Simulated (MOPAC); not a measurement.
**GeSiH4SF2 (SMILES F[SiH](F)[S][GeH3]): PM3**

What is the adiabatic ionisation energy of GeSiH4SF2 at PM3? 

Program for the calculation: MOPAC 23.2.5.

2 further runs of the same task are left out: 2 set aside as unsound or not needed.

## Step 1: Starting point

GeSiH4SF2 has 9 atoms, charge 0, and is taken as a singlet. SMILES: `F[SiH](F)[S][GeH3]`. All atoms were displaced at random from a relaxed shape. The run starts from this shape.

Bond lengths: F1–Si2 1.587 Å, Si2–F3 1.612 Å, Si2–S4 2.096 Å, S4–Ge5 2.242 Å, Si2–H6 1.460 Å, Ge5–H7 1.518 Å, Ge5–H8 1.538 Å, Ge5–H9 1.543 Å. Some angles: F1–Si2–F3 104.2°, F1–Si2–S4 113.1°, F3–Si2–S4 110.1°, Si2–S4–Ge5 98.8°, F1–Si2–H6 108.4°, F3–Si2–H6 109.3°, S4–Si2–H6 111.5°, S4–Ge5–H7 109.6°, S4–Ge5–H8 104.2°, S4–Ge5–H9 108.8°.

## Step 2: A structure relaxation at PM3

File run.mop:

```
PM3 MULLIK CYCLES=300 BONDS GNORM=0.05 DISP EF SINGLET THREADS=1 AUX(PRECISION=6)
F2GeH4SSi, PM3
F[SiH](F)[S][GeH3]
F     -1.237357 1     0.267573 1     1.968619 1
Si    -1.207421 1     0.985917 1     0.553795 1
F      0.077642 1     1.956361 1     0.630270 1
S     -1.002221 1    -0.353573 1    -1.044754 1
Ge     1.103181 1    -1.023399 1    -0.664307 1
H     -2.415971 1     1.795398 1     0.422781 1
H      1.357910 1    -1.079556 1     0.830658 1
H      1.175624 1    -2.422508 1    -1.299953 1
H      2.070846 1    -0.048332 1    -1.367829 1
```

Launch:

```sh
$ mopac run.mop
```

run.out:

```text
MOPAC v23.2.5
PM3 CALCULATION RESULTS
[...]
 *  GNORM      - EXIT WHEN GRADIENT NORM DROPS BELOW 0.050
[...]
           Empirical Formula: H4 F2 Si S Ge  =     9 atoms
      MOLECULAR POINT GROUP   :   C1
[...]
 CYCLE:     1 TIME:   0.000 TIME LEFT:  2.00D  GRAD.:    57.235 HEAT: -160.1972
[...]
 CYCLE:    81 TIME:   0.008 TIME LEFT:  2.00D  GRAD.:     0.033 HEAT: -168.0305
[...]
     SCF FIELD WAS ACHIEVED
[...]
                              SUM =       -168.03046 KCAL/MOL = FINAL HEAT OF FORMATION
          TOTAL ENERGY            =      -1292.00809 EV
          ELECTRONIC ENERGY       =      -3117.62422 EV
          CORE-CORE REPULSION     =       1825.61614 EV
          COSMO AREA              =        151.06 SQUARE ANGSTROMS
          COSMO VOLUME            =        150.61 CUBIC ANGSTROMS
          GRADIENT NORM           =          0.03254          =       0.01085 PER ATOM
          IONIZATION POTENTIAL    =          9.413426 EV
          HOMO LUMO ENERGIES (EV) =         -9.413 -2.028
          NO. OF FILLED LEVELS    =         16
          MOLECULAR WEIGHT        =        174.7639         POINT GROUP:  Cs
[...]
                             CARTESIAN COORDINATES
   1    F       -1.176744399     0.480274340     2.113516931
   2   Si       -1.280366697     1.111285224     0.655969682
   3    F       -0.240149217     2.314624610     0.714608178
   4    S       -0.901481396    -0.365530339    -1.027447520
   5   Ge        1.193129323    -1.253335548    -0.790486628
   6    H       -2.676112334     1.578836976     0.334851141
   7    H        1.370777005    -2.015982501     0.498708211
   8    H        1.376570854    -2.221466360    -1.937027461
   9    H        2.287291594    -0.218277150    -0.872263672
           Empirical Formula: H4 F2 Si S Ge  =     9 atoms
      MOLECULAR POINT GROUP   :   Cs
[...]
              NET ATOMIC CHARGES AND DIPOLE CONTRIBUTIONS
  ATOM NO.   TYPE          CHARGE      No. of ELECS.   s-Pop       p-Pop
    1          F          -0.282103        7.2821     1.60256     5.67955
    2         Si           0.928182        3.0718     0.90146     2.17036
    3          F          -0.282122        7.2821     1.60259     5.67954
    4          S          -0.377046        6.3770     1.94040     4.43665
    5         Ge           0.308705        3.6913     0.65037     3.04093
    6          H          -0.116355        1.1164     1.11636
    7          H          -0.068844        1.0688     1.06884
    8          H          -0.041580        1.0416     1.04158
    9          H          -0.068837        1.0688     1.06884
 DIPOLE           X         Y         Z       TOTAL
 POINT-CHG.    -0.375     0.271     0.104     0.474
 HYBRID         0.718     0.143     0.669     0.992
 SUM            0.343     0.414     0.773     0.941
[...]
 * JOB ENDED NORMALLY *
[...]
```

Run time: 0.32 s. Hardware: 1 thread of Arm Neoverse N1, shared host.

Step by step:

| step | energy from the first frame kept (eV) | largest force (eV/Å) |
| --- | --- | --- |
| 0 | 0.0000 | 1.4819 |
| 4 | -0.2018 | 0.7502 |
| 8 | -0.2664 | 0.1797 |
| 12 | -0.2999 | 0.1448 |
| 16 | -0.3158 | 0.1108 |
| 20 | -0.3325 | 0.0503 |
| 24 | -0.3335 | 0.0231 |
| 28 | -0.3338 | 0.0142 |
| 32 | -0.3342 | 0.0234 |
| 36 | -0.3353 | 0.0223 |
| 40 | -0.3362 | 0.0147 |
| 44 | -0.3364 | 0.0119 |
| 48 | -0.3365 | 0.0086 |
| 52 | -0.3366 | 0.0386 |
| 56 | -0.3374 | 0.0224 |
| 60 | -0.3388 | 0.0289 |
| 64 | -0.3394 | 0.0120 |
| 68 | -0.3394 | 0.0548 |
| 72 | -0.3393 | 0.0648 |
| 76 | -0.3394 | 0.0384 |
| 80 | -0.3397 | 0.0007 |

After the run. Bond lengths: F1–Si2 1.592 Å, Si2–F3 1.592 Å, Si2–S4 2.271 Å, S4–Ge5 2.287 Å, Si2–H6 1.507 Å, Ge5–H7 1.508 Å, Ge5–H8 1.512 Å, Ge5–H9 1.508 Å. Some angles: F1–Si2–F3 102.9°, F1–Si2–S4 114.2°, F3–Si2–S4 114.2°, Si2–S4–Ge5 109.2°, F1–Si2–H6 112.2°, F3–Si2–H6 112.3°, S4–Si2–H6 101.4°, S4–Ge5–H7 113.1°, S4–Ge5–H8 106.3°, S4–Ge5–H9 113.1°.

## Step 3: The doublet cation: a structure relaxation at PM3

File mol.mop:

```
PM3 CYCLES=300 CHARGE=1 DISP DOUBLET GNORM=0.05 UHF THREADS=1 AUX(PRECISION=6)
F2GeH4SSi, PM3

F     -1.176744 1     0.480274 1     2.113517 1
Si    -1.280367 1     1.111285 1     0.655970 1
F     -0.240149 1     2.314625 1     0.714608 1
S     -0.901481 1    -0.365530 1    -1.027448 1
Ge     1.193129 1    -1.253336 1    -0.790487 1
H     -2.676112 1     1.578837 1     0.334851 1
H      1.370777 1    -2.015983 1     0.498708 1
H      1.376571 1    -2.221466 1    -1.937027 1
H      2.287292 1    -0.218277 1    -0.872264 1
```

Launch:

```sh
$ mopac mol.mop
```

mol.out (excerpt; [...] marks lines left out):

```text
MOPAC v23.2.5
PM3 CALCULATION RESULTS
[...]
 *  GNORM      - EXIT WHEN GRADIENT NORM DROPS BELOW 0.050
[...]
           Empirical Formula: H4 F2 Si S Ge  =     9 atoms
      MOLECULAR POINT GROUP   :   Cs
[...]
 CYCLE:     1 TIME:   0.008 TIME LEFT:  2.00D  GRAD.:    72.410 HEAT:  34.77241
[...]
 CYCLE:   121 TIME:   0.000 TIME LEFT:  2.00D  GRAD.:     0.045 HEAT:  26.40903
[...]
     SCF FIELD WAS ACHIEVED
[...]
                              SUM =         26.40903 KCAL/MOL = FINAL HEAT OF FORMATION
          TOTAL ENERGY            =      -1283.57639 EV
          ELECTRONIC ENERGY       =      -3068.18759 EV
          CORE-CORE REPULSION     =       1784.61120 EV
          COSMO AREA              =        154.75 SQUARE ANGSTROMS
          COSMO VOLUME            =        153.38 CUBIC ANGSTROMS
          GRADIENT NORM           =          0.04507          =       0.01502 PER ATOM
          IONIZATION POTENTIAL    =         14.455222 EV
          ALPHA SOMO LUMO (EV)    =        -15.425 -6.953
          BETA  SOMO LUMO (EV)    =        -14.455 -7.420
          NO. OF ALPHA ELECTRONS  =         16
          NO. OF BETA  ELECTRONS  =         15
          MOLECULAR WEIGHT        =        174.7639         POINT GROUP:  C1
[...]
                             CARTESIAN COORDINATES
[...]
              NET ATOMIC CHARGES AND DIPOLE CONTRIBUTIONS
  ATOM NO.   TYPE          CHARGE      No. of ELECS.   s-Pop       p-Pop
    1          F          -0.236609        7.2366     1.58773     5.64888
    2         Si           1.213898        2.7861     0.85843     1.92768
    3          F          -0.249653        7.2497     1.59413     5.65552
    4          S           0.006197        5.9938     1.93082     4.06298
    5         Ge           0.452633        3.5474     0.67169     2.87567
    6          H          -0.110476        1.1105     1.11048
    7          H          -0.010483        1.0105     1.01048
    8          H          -0.014890        1.0149     1.01489
    9          H          -0.050617        1.0506     1.05062
 DIPOLE           X         Y         Z       TOTAL
 POINT-CHG.    -1.901     1.084    -0.728     2.307
 HYBRID         0.413     0.240     0.223     0.527
 SUM           -1.489     1.324    -0.505     2.055
[...]
                    (S**2)  =    0.812136
[...]
 * JOB ENDED NORMALLY *
[...]
```

Run time: 0.56 s. Hardware: 1 thread of Arm Neoverse N1, shared host.

Steps, from the record of the run:

| step | energy from the first frame kept (eV) | largest force (eV/Å) |
| --- | --- | --- |
| 0 | 0.0000 | 2.7688 |
| 5 | -0.2615 | 0.1997 |
| 10 | -0.2855 | 0.1033 |
| 15 | -0.2904 | 0.0427 |
| 20 | -0.2922 | 0.0379 |
| 25 | -0.2944 | 0.0675 |
| 30 | -0.2948 | 0.0080 |
| 35 | -0.2949 | 0.0041 |
| 40 | -0.2949 | 0.0048 |
| 45 | -0.2950 | 0.0089 |
| 50 | -0.2957 | 0.0193 |
| 55 | -0.3089 | 0.1749 |
| 60 | -0.3378 | 0.0827 |
| 65 | -0.3543 | 0.1291 |
| 70 | -0.3579 | 0.0288 |
| 75 | -0.3589 | 0.0765 |
| 80 | -0.3605 | 0.0397 |
| 85 | -0.3610 | 0.0032 |
| 90 | -0.3610 | 0.0059 |
| 95 | -0.3612 | 0.0104 |
| 100 | -0.3622 | 0.0131 |
| 105 | -0.3623 | 0.0038 |
| 110 | -0.3626 | 0.0092 |
| 115 | -0.3627 | 0.0060 |
| 120 | -0.3627 | 0.0012 |

After the run. Bond lengths: F1–Si2 1.561 Å, Si2–F3 1.565 Å, Si2–S4 2.421 Å, S4–Ge5 2.316 Å, Si2–H6 1.492 Å, Ge5–H7 1.514 Å, Ge5–H8 1.513 Å, Ge5–H9 1.505 Å. Some angles: F1–Si2–F3 109.0°, F1–Si2–S4 108.3°, F3–Si2–S4 111.0°, Si2–S4–Ge5 117.4°, F1–Si2–H6 119.2°, F3–Si2–H6 118.5°, S4–Si2–H6 88.4°, S4–Ge5–H7 107.9°, S4–Ge5–H8 108.6°, S4–Ge5–H9 114.0°.

## Step 4: What came out

At PM3:

| quantity | value |
| --- | --- |
| run 1, PM3: total energy at the end | -47.48042 Eh |
| run 1, PM3: dipole moment | 0.94 D |
| run 1, PM3: HOMO energy | -9.41 eV |
| run 1, PM3: LUMO energy | -2.03 eV |
| run 1, PM3: HOMO–LUMO gap | 7.38 eV |
| run 1, PM3: heat of formation | -168.0 kcal/mol |
| doublet cation: total energy at the end | -47.17056 Eh |
| doublet cation: HOMO energy (over α and β) | -14.46 eV |
| doublet cation: LUMO energy (over α and β) | -7.42 eV |
| doublet cation: heat of formation | 26.4 kcal/mol |
| doublet cation: ⟨S²⟩ | 0.812 |
| adiabatic ionisation energy (to the doublet cation, no zero-point term) | 8.432 eV |

What this shows: The adiabatic ionisation energy (to the doublet cation, no zero-point term) is 8.43 eV (194 kcal/mol). The optimisation (run 1, PM3) took 80 steps and changed the energy by -0.340 eV. Mulliken charges (run 1, PM3) run from -0.58 on S4 to +1.10 on Si2. The optimisation (doublet cation) took 120 steps and changed the energy by -0.363 eV.
